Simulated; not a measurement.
CHAlOSe, SMILES [Se]=[C]1[O][AlH]1, a single point from an input written key by key

Program: the DFT code, driven from Python.

Input file `input.yaml`:
```yaml
crystal:
  periodic: [false, false, false]
  atoms:
    - { symbol: Se, position_ang: [-2.028, -1.3043, 0.6076] }
    - { symbol: C, position_ang: [-0.491, -0.6326, 0.2398] }
    - { symbol: O, position_ang: [0.9315, -0.9717, 0.1928] }
    - { symbol: Al, position_ang: [0.6668, 0.6918, -0.2832] }
    - { symbol: H, position_ang: [0.9706, 2.1431, -0.7985] }
basis:
  gaussian: { orbitals: def2-SVP }
hamiltonian:
  xc: pbe0
output:
  forces: true
```

Run as a notebook:

In [1]:
```python
import dft as az
import numpy as np

session = az.Session.from_deck("input.yaml")
data = session.plan(threads=1).execute().report
```

In [2]:
```python
print(f"E = {data['free_energy_ev']:.6f} eV = {data['free_energy_ev'] / 27.211386246:.7f} Ha")
print("converged:", data["converged"], " doubts:", data["published_state_doubts"] or "none")
symbols = ["Se", "C", "O", "Al", "H"]
state = data["mean_field"]["state"]
print(f"mean field: {state['energy']['hartree']:.7f} Ha, <S^2> = {abs(state['spin_squared']):.4f}, stability: {state.get('stability', {}).get('kind')}")
```
```text
E = -75018.153455 eV = -2756.8662903 Ha
converged: True  doubts: none
mean field: -2756.8662904 Ha, <S^2> = 0.0000, stability: minimum
```

In [3]:
```python
print("forces (eV/A)")
for symbol, f in zip(symbols, data["forces_ev_ang"]):
    print(f"  {symbol:2s} {f[0]:9.4f} {f[1]:9.4f} {f[2]:9.4f}")
charges = data["charge_distribution"]
dipole = np.array(charges["dipole_moment_e_ang"]) * 4.803205
print("dipole (D): {:.3f} {:.3f} {:.3f}, length {:.3f}".format(*dipole, np.linalg.norm(dipole)))
print("atom  Mulliken   Lowdin")
for symbol, m, l in zip(symbols, charges["mulliken_charges_e"], charges["lowdin_charges_e"]):
    print(f"{symbol:4s} {m:9.3f} {l:8.3f}")
```
```text
forces (eV/A)
  Se   -0.3342   -1.1847    0.3895
  C     1.6182    0.8187   -0.3820
  O    -1.6718   -0.5023    0.3235
  Al   -0.1570    0.9216   -0.3110
  H     0.5447   -0.0533   -0.0200
dipole (D): 2.538 3.596 -1.307, length 4.591
atom  Mulliken   Lowdin
Se      -0.118    0.051
C        0.006   -0.256
O       -0.408   -0.000
Al       0.635    0.298
H       -0.114   -0.094
```

Reading the output:
- Total energies depend on the basis set; only differences at equal settings carry meaning.
- The geometry is a force-field or estimated start, not a minimum of this method, and the basis set is short of its limit.
- The Löwdin charges here are taken after orthogonalising the functions within each atom; they differ from plain Löwdin charges, and their signs can be unphysical.
- It ran for 3.6 s on 1 thread of Arm Neoverse V1, with other jobs on the host, peak memory 0.21 GiB.
